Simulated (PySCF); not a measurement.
# One shape, several levels: C12H9NO2Te (SMILES c1coc(COc2cc3cnccc3[te]2)c1)

Aim: a comparison of 3 runs (M06-2X/3-21G, PBE0/def2-SVP, MP2/3-21G) of C12H9NO2Te. The job is set up through a Python script.

Program for the calculation: PySCF 2.14.0.

## 1. The structure to begin with

The species is C12H9NO2Te (25 atoms), meant as a singlet with charge 0. SMILES: `c1coc(COc2cc3cnccc3[te]2)c1`. Geometry: a GFN2-xTB relaxation, a rough one for these elements and not checked as a minimum. This is one conformer, not always the lowest.

Some bond lengths: C1–C2 1.359 Å, C2–O3 1.344 Å, O3–C4 1.351 Å, C4–C5 1.495 Å, C5–O6 1.420 Å, O6–C7 1.350 Å, C7–C8 1.344 Å, C8–C9 1.432 Å, C9–C10 1.397 Å, C10–N11 1.315 Å, N11–C12 1.325 Å, C12–C13 1.386 Å, C9–C14 1.406 Å, C13–C14 1.383 Å, C7–Te15 2.104 Å, C14–Te15 2.106 Å. Some angles: C1–C2–O3 110.7°, C2–C1–C16 105.9°, C2–O3–C4 107.1°, O3–C4–C5 118.6°, O3–C4–C16 110.1°, C5–C4–C16 131.3°, C4–C5–O6 112.4°, C5–O6–C7 117.7°, O6–C7–C8 130.5°, O6–C7–Te15 114.8°.

## 2. Energy and forces at M06-2X/3-21G (run 1)

The input, input.py:

```python
from pyscf import gto, dft

mol = gto.M(
    atom='''
C     -3.312310     1.165250     1.241920
C     -3.106720     1.765910     0.040320
O     -2.674190     0.874860    -0.867890
C     -2.605140    -0.323850    -0.248390
C     -2.125620    -1.505140    -1.028640
O     -1.066520    -2.190790    -0.377360
C      0.102600    -1.535580    -0.219110
C      0.484450    -0.317650    -0.638870
C      1.818840     0.085140    -0.310300
C      2.404080     1.306100    -0.655940
N      3.635900     1.640690    -0.338560
C      4.367760     0.774960     0.347710
C      3.906710    -0.467850     0.753330
C      2.611320    -0.818440     0.419750
Te     1.569490    -2.596270     0.853670
C     -2.986080    -0.200120     1.055140
H     -3.652150     1.627410     2.145420
H     -3.225750     2.779300    -0.287220
H     -1.815480    -1.176830    -2.028380
H     -2.914660    -2.257620    -1.123500
H     -0.151670     0.349450    -1.196570
H      1.842150     2.042690    -1.216500
H      5.373370     1.096760     0.582780
H      4.544010    -1.136460     1.311790
H     -3.024380    -0.981930     1.785390
''',
    verbose=4,
    basis='3-21g',
    spin=0,
    max_memory=9920,
)

mf = dft.RKS(mol)
mf.xc = 'm06-2x'
mf.grids.level = 5
mf.conv_tol = 1e-10
mf.kernel()
if not mf.converged:
    mf = mf.newton().run(mf.mo_coeff, mf.mo_occ)

etot = mf.e_tot
print('E(%s) = %.9f' % ('M06-2X', etot))
grad = mf.nuc_grad_method().kernel()
mf.analyze()
```

On the command line:

```sh
OMP_NUM_THREADS=8 python input.py
```

The program printed:

```text
PySCF version 2.14.0

[... 141 lines left out ...]
MO #19  energy= -10.5740647913449  occ= 2
[... 32 lines left out ...]
MO #52  energy= -0.66201207837529  occ= 2
[... 32 lines left out ...]
MO #85  energy= 0.111725246230116  occ= 0
[... 32 lines left out ...]
MO #118 energy= 0.73700785569408   occ= 0
[... 32 lines left out ...]
MO #151 energy= 1.21126570248566   occ= 0
[... 32 lines left out ...]
MO #184 energy= 3.29271602946917   occ= 0
[... 212 lines left out ...]
Dipole moment(X, Y, Z, Debye): -2.68935, -1.11731,  0.79013
```

Wall time 89 s (8 threads of Intel Xeon 6975P-C (Granite Rapids), shared host); peak memory 2.7 GiB.

## 3. Energy and forces at PBE0/def2-SVP (core potential) (run 2)

The input, job.py:

```python
from pyscf import gto, dft

mol = gto.Mole()
mol.atom = '''
C     -6.259359     2.202003     2.346889
C     -5.870850     3.337086     0.076194
O     -5.053487     1.653246    -1.640074
C     -4.923001    -0.611988    -0.469389
C     -4.016840    -2.844302    -1.943848
O     -2.015431    -4.139993    -0.713107
C      0.193886    -2.901826    -0.414058
C      0.915478    -0.600272    -1.207289
C      3.437109     0.160891    -0.586382
C      4.543053     2.468171    -1.239547
N      6.870855     3.100455    -0.639786
C      8.253870     1.464462     0.657077
C      7.382612    -0.884108     1.423587
C      4.934680    -1.546627     0.793213
Te     2.965906    -4.906239     1.613203
C     -5.642873    -0.378172     1.993926
H     -6.901563     3.075359     4.054256
H     -6.095784     5.252116    -0.542767
H     -3.430760    -2.223886    -3.833083
H     -5.507909    -4.266283    -2.123107
H     -0.286615     0.660365    -2.261190
H      3.481159     3.860125    -2.298852
H     10.154198     2.072576     1.101295
H      8.586934    -2.147598     2.478924
H     -5.715250    -1.855579     3.373898
'''
mol.ecp = {'Te': 'def2-svp'}
mol.verbose = 4
mol.basis = 'def2-svp'
mol.unit = 'bohr'
mol.max_memory = 9920
mol.build()

myscf = dft.RKS(mol, xc='pbe0')
myscf.conv_tol = 1e-10
myscf.grids.level = 5
myscf.kernel()
if not myscf.converged:
    myscf = myscf.newton().run(myscf.mo_coeff, myscf.mo_occ)

e_final = myscf.e_tot
print('E = %.10f Eh' % e_final)
grad = myscf.nuc_grad_method().kernel()
dip = myscf.dip_moment()
pop, q = myscf.mulliken_pop()
```

On the command line:

```sh
OMP_NUM_THREADS=8 python job.py
```

The program printed:

```text
PySCF version 2.14.0

[... 112 lines left out ...]
converged SCF energy = -934.617739752597
[... 13 lines left out ...]
Dipole moment(X, Y, Z, Debye): -2.72580, -1.43045,  0.71167
[... 307 lines left out ...]
charge of   24H =      0.01979
```

Run time: 1.8 min. Hardware: 8 threads of Intel Xeon 6975P-C (Granite Rapids), shared host; peak memory 8.3 GiB.

## 4. Energy and gradient at MP2/3-21G (run 3)

The input, job.py:

```python
from pyscf import gto, scf, mp

system = gto.Mole()
system.atom = '''
C       -3.312310       1.165250       1.241920
C       -3.106720       1.765910       0.040320
O       -2.674190       0.874860      -0.867890
C       -2.605140      -0.323850      -0.248390
C       -2.125620      -1.505140      -1.028640
O       -1.066520      -2.190790      -0.377360
C        0.102600      -1.535580      -0.219110
C        0.484450      -0.317650      -0.638870
C        1.818840       0.085140      -0.310300
C        2.404080       1.306100      -0.655940
N        3.635900       1.640690      -0.338560
C        4.367760       0.774960       0.347710
C        3.906710      -0.467850       0.753330
C        2.611320      -0.818440       0.419750
Te       1.569490      -2.596270       0.853670
C       -2.986080      -0.200120       1.055140
H       -3.652150       1.627410       2.145420
H       -3.225750       2.779300      -0.287220
H       -1.815480      -1.176830      -2.028380
H       -2.914660      -2.257620      -1.123500
H       -0.151670       0.349450      -1.196570
H        1.842150       2.042690      -1.216500
H        5.373370       1.096760       0.582780
H        4.544010      -1.136460       1.311790
H       -3.024380      -0.981930       1.785390
'''
system.max_memory = 9920
system.verbose = 4
system.charge = 0
system.basis = '3-21g'
system.spin = 0
system.build()

calc0 = scf.RHF(system)
calc0.conv_tol = 1e-10
calc0.kernel()
if not calc0.converged:
    calc0 = calc0.newton().run(calc0.mo_coeff, calc0.mo_occ)

pt = mp.MP2(calc0, frozen=33).run()
e_tot = pt.e_tot
print('E(%s) = %.9f' % ('MP2', e_tot))
grad = pt.nuc_grad_method().kernel()
calc0.analyze()
```

On the command line:

```sh
OMP_NUM_THREADS=8 python job.py
```

The program printed:

```text
PySCF version 2.14.0

[... 132 lines left out ...]
MO #19  energy= -11.260358224517   occ= 2
[... 32 lines left out ...]
MO #52  energy= -0.7805227954336   occ= 2
[... 32 lines left out ...]
MO #85  energy= 0.230470186508989  occ= 0
[... 32 lines left out ...]
MO #118 energy= 0.93599945378196   occ= 0
[... 32 lines left out ...]
MO #151 energy= 1.42718453302649   occ= 0
[... 32 lines left out ...]
MO #184 energy= 3.67563183108003   occ= 0
[... 212 lines left out ...]
Dipole moment(X, Y, Z, Debye): -2.53748, -1.04337,  0.95890
```

It took 56 s on 8 threads of Intel Xeon 6975P-C (Granite Rapids), shared host; peak memory 7 GiB.

## 5. The series

```
run                           level  core potential  integration grid   energy (Eh)  dipole moment (D) of the reference  HOMO energy (eV)  LUMO energy (eV)  wall time
  1                    M06-2X/3-21G               –                 5  -7249.573674                                3.02             -7.05             -0.37       89 s
  2  PBE0/def2-SVP (core potential)        def2-svp                 5   -934.617740                                3.16             -6.10             -1.22    1.8 min
  3                       MP2/3-21G               –                 –  -7244.202076                                2.91             -7.92              2.15       56 s
```

## 6. Results

| quantity | value |
| --- | --- |
| run 3: total energy | -7244.20208 Eh |
| run 3: dipole moment (Hartree–Fock density) | 2.91 D |
| run 3: HOMO energy (Hartree–Fock orbitals) | -7.92 eV |
| run 3: LUMO energy (Hartree–Fock orbitals) | 2.15 eV |
| run 3: HOMO–LUMO gap (Hartree–Fock orbitals) | 10.07 eV |
| run 3: correlation energy (33 core orbitals frozen) | -1437.6 mEh |
| run 3: largest force on an atom | 3.182 eV/Å |

**Reading.** Totals of different functionals can't be ranked against each other. Some runs of one species differ in core potentials or relativity; totals across that change don't compare. In runs 1, 3 relativity is left out where basis or elements ask for it. All runs together took 4.2 min, the longest 1.8 min.
